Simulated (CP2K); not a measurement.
# PM3 run of BGeNH3F (SMILES [F][GeH]1[BH][NH]1), part 2 of 2

CP2K 2026.2.

### Step 3. The distorted shape at the same level

Contents of calc.inp:

```
&FORCE_EVAL
  METHOD Quickstep
  &DFT
    CHARGE 0
    MULTIPLICITY 1
    &QS
      METHOD PM3
      EPS_DEFAULT 1.0E-10
      &SE
        &COULOMB
          CUTOFF [angstrom] 50
          RC_RANGE [angstrom] 0
        &END COULOMB
        &EXCHANGE
          CUTOFF [angstrom] 50
          RC_RANGE [angstrom] 0
        &END EXCHANGE
      &END SE
    &END QS
    &POISSON
      PERIODIC NONE
      POISSON_SOLVER ANALYTIC
    &END POISSON
    &SCF
      SCF_GUESS ATOMIC
      EPS_SCF 1.0E-06
      MAX_SCF 100
      ADDED_MOS 8
      &DIAGONALIZATION
        ALGORITHM STANDARD
      &END DIAGONALIZATION
      &MIXING
        METHOD DIRECT_P_MIXING
        ALPHA 0.4
      &END MIXING
    &END SCF
    &PRINT
      &MOMENTS
        PERIODIC F
        REFERENCE COM
        MAX_MOMENT 1
      &END MOMENTS
      &MO ON
        ENERGIES T
        OCCUPATION_NUMBERS T
        NDIGITS 6
        &EACH
          QS_SCF 0
        &END EACH
        ADD_LAST NUMERIC
      &END MO
      &HIRSHFELD OFF
      &END HIRSHFELD
    &END PRINT
  &END DFT
  &SUBSYS
    &CELL
      ABC [angstrom] 19.5 18.6 20.1
      PERIODIC NONE
    &END CELL
    &COORD
      F      7.999866     8.015350     9.570958
      Ge     9.132534     9.793850     9.397200
      B     10.399134    10.116050    11.009100
      N     10.928734     9.372050     9.770000
      H      9.164934    10.522950     8.014700
      H     10.671034    10.584650    12.085300
      H     11.500134    10.010950     9.240100
    &END COORD
  &END SUBSYS
  &PRINT
    &FORCES ON
    &END FORCES
  &END PRINT
&END FORCE_EVAL

&GLOBAL
  PROJECT calc
  RUN_TYPE ENERGY_FORCE
  PRINT_LEVEL MEDIUM
&END GLOBAL
```

Command:

```sh
$ OMP_NUM_THREADS=1 cp2k.psmp calc.inp > calc.out
```

Output:

```text
CP2K| version string:                                       CP2K version 2026.2
 CP2K| Input file name                                                  calc.inp

 GLOBAL| Basis set file name                                           BASIS_SET
 GLOBAL| Potential file name                                           POTENTIAL
 GLOBAL| Coordinate file name                                      __STD_INPUT__
 GLOBAL| Method name                                                        CP2K
 GLOBAL| Project name                                                       calc
 GLOBAL| Run type                                                   ENERGY_FORCE
 GLOBAL| FFT library                                                       FFTW3
 GLOBAL| Diagonalization library                                       ScaLAPACK
 GLOBAL| Global print level                                               MEDIUM
 GLOBAL| Total number of message passing processes                             1
 GLOBAL| Number of threads for this process                                    1
 GLOBAL| CPU model name                                                  UNKNOWN

 CELL| Volume [angstrom^3]:                                          7290.270000
 CELL| Vector a [angstrom]:      19.500     0.000     0.000   |a| =    19.500000
 CELL| Vector b [angstrom]:       0.000    18.600     0.000   |b| =    18.600000
 CELL| Vector c [angstrom]:       0.000     0.000    20.100   |c| =    20.100000
 CELL| Angle (b,c), alpha [degree]:                                    90.000000
 CELL| Angle (a,c), beta  [degree]:                                    90.000000
 CELL| Angle (a,b), gamma [degree]:                                    90.000000
 CELL| Numerically orthorhombic:                                             YES
 CELL| Periodicity                                                          NONE

 GENERATE|  Preliminary Number of Bonds generated:                             0
 GENERATE|  Achieved consistency in connectivity generation.

                                   2008 - 2015

 SEMIEMPIRICAL|                             Coulomb Integral cutoff/taper values
 SEMIEMPIRICAL| Cutoff [a.u.]                                             94.486
 SEMIEMPIRICAL| Taper  [a.u.]                                             94.486
 SEMIEMPIRICAL| Range  [a.u.]                                              0.000

 SEMIEMPIRICAL|                            Exchange Integral cutoff/taper values
 SEMIEMPIRICAL| Cutoff [a.u.]                                             94.486
 SEMIEMPIRICAL| Taper  [a.u.]                                             94.486
 SEMIEMPIRICAL| Range  [a.u.]                                              0.000

 ATOMIC KIND INFORMATION

  1. Atomic kind: F                                     Number of atoms:       1

     Orbital Basis Set                                           Fluorine_STO-6G

       Number of orbital shell sets:                                           2
       Number of orbital shells:                                               2
       Number of primitive Cartesian functions:                               12
       Number of Cartesian basis functions:                                    4
       Number of spherical basis functions:                                    4
       Norm type:                                                              2

     AE Potential information for                                       Fluorine
       Gaussian exponent of the core charge distribution:               3.858025
       Electronic configuration (s p d ...):                       2   5   0   0

  2. Atomic kind: Ge                                    Number of atoms:       1

     Orbital Basis Set                                          Germanium_STO-6G

       Number of orbital shell sets:                                           2
       Number of orbital shells:                                               2
       Number of primitive Cartesian functions:                               12
       Number of Cartesian basis functions:                                    4
       Number of spherical basis functions:                                    4
       Norm type:                                                              2

     AE Potential information for                                      Germanium
       Gaussian exponent of the core charge distribution:               1.343725
       Electronic configuration (s p d ...):                       2   2   0   0

  3. Atomic kind: B                                     Number of atoms:       1

     Orbital Basis Set                                              Boron_STO-6G

       Number of orbital shell sets:                                           2
       Number of orbital shells:                                               2
       Number of primitive Cartesian functions:                               12
       Number of Cartesian basis functions:                                    4
       Number of spherical basis functions:                                    4
       Norm type:                                                              2

     AE Potential information for                                          Boron
       Gaussian exponent of the core charge distribution:               2.974420
       Electronic configuration (s p d ...):                       2   1   0   0

  4. Atomic kind: N                                     Number of atoms:       1

     Orbital Basis Set                                           Nitrogen_STO-6G

       Number of orbital shell sets:                                           2
       Number of orbital shells:                                               2
       Number of primitive Cartesian functions:                               12
       Number of Cartesian basis functions:                                    4
       Number of spherical basis functions:                                    4
       Norm type:                                                              2

     AE Potential information for                                       Nitrogen
       Gaussian exponent of the core charge distribution:               3.555556
       Electronic configuration (s p d ...):                       2   3   0   0

  5. Atomic kind: H                                     Number of atoms:       3

     Orbital Basis Set                                           Hydrogen_STO-6G

       Number of orbital shell sets:                                           1
       Number of orbital shells:                                               1
       Number of primitive Cartesian functions:                                6
       Number of Cartesian basis functions:                                    1
       Number of spherical basis functions:                                    1
       Norm type:                                                              2

     AE Potential information for                                       Hydrogen
       Gaussian exponent of the core charge distribution:              12.500000
       Electronic configuration (s p d ...):                       1   0   0   0

 MOLECULE KIND INFORMATION

 All atoms are their own molecule, skipping detailed information

 TOTAL NUMBERS AND MAXIMUM NUMBERS

  Total number of            - Atomic kinds:                                   5
                             - Atoms:                                          7
                             - Shell sets:                                    11
                             - Shells:                                        11
                             - Primitive Cartesian functions:                 66
                             - Cartesian basis functions:                     19
                             - Spherical basis functions:                     19

  Maximum angular momentum of the orbital basis functions:                     1

 MODULE QUICKSTEP: ATOMIC COORDINATES IN ANGSTROM

   Atom Kind Element         X             Y             Z       Z(eff)     Mass
      1    1 F     9      7.999866      8.015350      9.570958   7.0000  18.9984
      2    2 Ge   32      9.132534      9.793850      9.397200   4.0000  72.6400
      3    3 B     5     10.399134     10.116050     11.009100   3.0000  10.8110
      4    4 N     7     10.928734      9.372050      9.770000   5.0000  14.0067
      5    5 H     1      9.164934     10.522950      8.014700   1.0000   1.0079
      6    5 H     1     10.671034     10.584650     12.085300   1.0000   1.0079
      7    5 H     1     11.500134     10.010950      9.240100   1.0000   1.0079

 SCF PARAMETERS         Density guess:                                    ATOMIC
                        --------------------------------------------------------
                        max_scf:                                             100
                        max_scf_history:                                       0
                        max_diis:                                              4
                        --------------------------------------------------------
                        eps_scf:                                        1.00E-06
                        eps_scf_history:                                0.00E+00
                        eps_diis:                                       1.00E-01
                        eps_eigval:                                     1.00E-05
                        --------------------------------------------------------
                        level_shift [a.u.]:                             0.000000
                        added MOs                                         8    0
                        --------------------------------------------------------
                        Mixing method:                           DIRECT_P_MIXING
                        --------------------------------------------------------
                        No outer SCF

 PW_GRID| Information for grid number                                          1
 PW_GRID| Cutoff [a.u.]                                                      1.0
 PW_GRID| spherical cutoff:                                                   NO
 PW_GRID|   Bounds   1             -9       8                Points:          18
 PW_GRID|   Bounds   2             -7       7                Points:          15
 PW_GRID|   Bounds   3             -9       8                Points:          18
 PW_GRID| Volume element (a.u.^3)   10.12         Volume (a.u.^3)     49197.1812
 PW_GRID| Grid span                                                    FULLSPACE

 POISSON| Solver                                                        ANALYTIC
 POISSON| Periodicity                                                       NONE

 Extrapolation method: initial_guess

 Number of electrons:                                                         22
 Number of occupied orbitals:                                                 11
 Number of molecular orbitals:                                                19

 Number of orbital functions:                                                 19
 Number of independent orbital functions:                                     19

 SCF WAVEFUNCTION OPTIMIZATION

  Step     Update method      Time    Convergence         Total energy    Change
  ------------------------------------------------------------------------------
     1 P_Mix/Diag. 0.40E+00    0.0     0.66516625       -25.5814751569 -2.56E+01
     2 P_Mix/Diag. 0.40E+00    0.0     0.42422706       -26.7375896147 -1.16E+00
     3 P_Mix/Diag. 0.40E+00    0.0     0.26560109       -27.5827427954 -8.45E-01
     4 P_Mix/Diag. 0.40E+00    0.0     0.16485465       -28.1528823685 -5.70E-01
     5 P_Mix/Diag. 0.40E+00    0.0     0.10182082       -28.5211192198 -3.68E-01
     6 P_Mix/Diag. 0.40E+00    0.0     0.06417082       -28.7529586653 -2.32E-01
     7 DIIS/Diag.  0.68E-02    0.0     0.08365742       -28.8966803200 -1.44E-01
     8 DIIS/Diag.  0.23E-02    0.0     0.01430321       -29.1222444622 -2.26E-01
     9 DIIS/Diag.  0.41E-02    0.0     0.01976995       -29.1218019800  4.42E-04
    10 DIIS/Diag.  0.19E-02    0.0     0.02767499       -29.1223136394 -5.12E-04
    11 DIIS/Diag.  0.23E-02    0.0     0.00723071       -29.1223867598 -7.31E-05
    12 DIIS/Diag.  0.41E-03    0.0     0.00216780       -29.1224454687 -5.87E-05
    13 DIIS/Diag.  0.36E-03    0.0     0.00318378       -29.1224489128 -3.44E-06
    14 DIIS/Diag.  0.21E-03    0.0     0.00293300       -29.1224518909 -2.98E-06
    15 DIIS/Diag.  0.79E-04    0.0     0.00107675       -29.1224533467 -1.46E-06
    16 DIIS/Diag.  0.26E-04    0.0     0.00021438       -29.1224536006 -2.54E-07
    17 DIIS/Diag.  0.16E-04    0.0     0.00007989       -29.1224536259 -2.53E-08
    18 DIIS/Diag.  0.61E-05    0.0     0.00003287       -29.1224536307 -4.89E-09
    19 DIIS/Diag.  0.25E-05    0.0     0.00001281       -29.1224536316 -8.37E-10
    20 DIIS/Diag.  0.15E-05    0.0     0.00001320       -29.1224536317 -1.50E-10
    21 DIIS/Diag.  0.57E-06    0.0     0.00000447       -29.1224536318 -7.88E-11
    22 DIIS/Diag.  0.32E-06    0.0     0.00000139       -29.1224536318 -1.15E-11
    23 DIIS/Diag.  0.28E-06    0.0     0.00000184       -29.1224536318 -3.06E-12
    24 DIIS/Diag.  0.18E-06    0.0     0.00000065       -29.1224536318 -2.52E-12

  *** SCF run converged in    24 steps ***

  Core-core repulsion energy [eV]:                            947.95170341302435
  Core Hamiltonian energy [eV]:                             -1322.85351826214378
  Two-electron integral energy [eV]:                         -835.12089954254054
  Electronic energy [eV]:                                   -1740.41396803341399

  Total energy [eV]:                                         -792.46226462038965

  Atomic reference energy [eV]:                               792.73929699619782
  Heat of formation [kcal/mol]:                                 6.38851885947094

 MO| EIGENVALUES AND OCCUPATION NUMBERS
 MO|
 MO|  Index      Eigenvalue [a.u.]        Eigenvalue [eV]             Occupation
 MO|      1              -1.039758             -28.293263               2.000000
 MO|      2              -0.663394             -18.051881               2.000000
 MO|      3              -0.609179             -16.576608               2.000000
 MO|      4              -0.555772             -15.123312               2.000000
 MO|      5              -0.527844             -14.363377               2.000000
 MO|      6              -0.516074             -14.043080               2.000000
 MO|      7              -0.512892             -13.956492               2.000000
 MO|      8              -0.499719             -13.598059               2.000000
 MO|      9              -0.464782             -12.647354               2.000000
 MO|     10              -0.428779             -11.667680               2.000000
 MO|     11              -0.350485              -9.537173               2.000000
 MO|     12              -0.058730              -1.598122               0.000000
 MO|     13              -0.034147              -0.929196               0.000000
 MO|     14              -0.029156              -0.793383               0.000000
 MO|     15              -0.004206              -0.114445               0.000000
 MO|     16               0.050585               1.376500               0.000000
 MO|     17               0.071974               1.958513               0.000000
 MO|     18               0.101753               2.768845               0.000000
 MO|     19               0.134321               3.655073               0.000000
 MO| Sum:                                                              22.000000
 MO| E(Fermi):           -0.350485 a.u.         -9.537173 eV
 MO| Band gap:            0.291755 a.u.          7.939051 eV

 POPULATION ANALYSIS

  # Atom   Element   Kind        Atomic population                    Net charge
       1      F         1                 7.376671                     -0.376671
       2      Ge        2                 3.669254                      0.330746
       3      B         3                 2.517108                      0.482892
       4      N         4                 5.282687                     -0.282687
       5      H         5                 1.133224                     -0.133224
       6      H         5                 1.119904                     -0.119904
       7      H         5                 0.901153                      0.098847
 # Total charge                          22.000000                     -0.000000

 SE_DIPOLE| Dipole type                                             non-periodic
 SE_DIPOLE| Moment [a.u.]          -1.05795793      -1.54527136      -0.39057886
 SE_DIPOLE| Moment [Debye]         -2.68906057      -3.92768765      -0.99275235
 SE_DIPOLE| Derivative [a.u.]       0.00000000       0.00000000       0.00000000

 ENERGY| Total FORCE_EVAL ( QS ) energy [hartree]            -29.122453631827213

 FORCES| Atomic forces [hartree/bohr]
 FORCES|   Atom     x               y               z               |f|
 FORCES|      1  4.77474606E-02  8.08547062E-02 -7.46058456E-03   9.41964109E-02
 FORCES|      2 -4.01622899E-02 -7.62339991E-02 -1.54067288E-02   8.75328478E-02
 FORCES|      3  1.66907851E-03 -2.35653911E-02 -4.18206171E-02   4.80320466E-02
 FORCES|      4 -7.45296098E-03  4.54342920E-02  4.42343196E-02   6.38474475E-02
 FORCES|      5 -1.28287028E-02 -5.54032058E-03  2.47911007E-02   2.84582051E-02
 FORCES|      6  3.55613042E-03 -4.15256660E-03 -1.06882378E-02   1.20053447E-02
 FORCES|      7  7.47128419E-03 -1.67967207E-02  6.35074807E-03   1.94494708E-02
 FORCES| Sum    -2.77555756E-17  2.77555756E-17  1.38777878E-16
 FORCES| Total atomic force                                       1.44222201E-16

 MEMORY| Estimated peak process memory [MiB]                                 138

 -------------------------------------------------------------------------------
 ----                             MULTIGRID INFO                            ----
 -------------------------------------------------------------------------------
 total grid count     :          2970              cutoff [a.u.]            1.00

 -------------------------------------------------------------------------------
 -                                                                             -
 -                                T I M I N G                                  -
 -                                                                             -
 -------------------------------------------------------------------------------
 SUBROUTINE                       CALLS  ASD         SELF TIME        TOTAL TIME
                                MAXIMUM       AVERAGE  MAXIMUM  AVERAGE  MAXIMUM
 CP2K                                 1  1.0    0.002    0.002    0.032    0.032
 qs_forces                            1  2.0    0.000    0.000    0.026    0.026
 qs_energies                          1  3.0    0.000    0.000    0.024    0.024
 scf_env_do_scf                       1  4.0    0.000    0.000    0.023    0.023
 scf_env_do_scf_inner_loop           24  5.0    0.001    0.001    0.023    0.023
 qs_scf_new_mos                      24  6.0    0.000    0.000    0.016    0.016
 calculate_dm_sparse                 24  7.0    0.000    0.000    0.010    0.010
 cp_dbcsr_plus_fm_fm_t               24  8.0    0.000    0.000    0.010    0.010
 dbcsr_multiply_generic              24  9.0    0.001    0.001    0.008    0.008
 rebuild_ks_matrix                   25  6.9    0.000    0.000    0.005    0.005
 build_se_fock_matrix                25  7.9    0.000    0.000    0.005    0.005
 qs_ks_update_qs_env                 24  6.0    0.000    0.000    0.005    0.005
 make_m2s                            48 10.0    0.000    0.000    0.004    0.004
 build_fock_matrix_coulomb           25  8.9    0.001    0.001    0.004    0.004
 qs_init_subsys                       1  2.0    0.000    0.000    0.003    0.003
 -------------------------------------------------------------------------------

 -------------------------------------------------------------------------------
```

Run time: 0.22 s. Hardware: 1 thread of Arm Neoverse V2, shared host.

### Step 4. Outcome

The summary covers parts 1 to 2.

Level: PM3.

| quantity | value |
| --- | --- |
| first shape: total energy | -29.17566 Eh |
| first shape: dipole moment | 3.60 D |
| first shape: HOMO energy | -9.25 eV |
| first shape: LUMO energy | -1.41 eV |
| first shape: HOMO–LUMO gap | 7.84 eV |
| first shape: heat of formation at this unrelaxed shape | -27.0 kcal/mol |
| first shape: largest force on an atom | 3.208 eV/Å |
| distorted shape: total energy | -29.12245 Eh |
| distorted shape: dipole moment | 4.86 D |
| distorted shape: HOMO energy | -9.54 eV |
| distorted shape: LUMO energy | -1.60 eV |
| distorted shape: HOMO–LUMO gap | 7.94 eV |
| distorted shape: heat of formation at this unrelaxed shape | 6.4 kcal/mol |
| distorted shape: largest force on an atom | 4.844 eV/Å |
| energy change with the F1–Ge2 bond stretched from 1.763 to 2.116 Å | 1.448 eV |

What this shows: With the F1–Ge2 bond stretched from 1.763 to 2.116 Å the energy rises by 1.45 eV (33 kcal/mol). The first shape isn't relaxed at this level, so the change isn't measured from a minimum. The largest force (first shape) is 3.21 eV/Å: the shape isn't a stationary point for this species at this level.
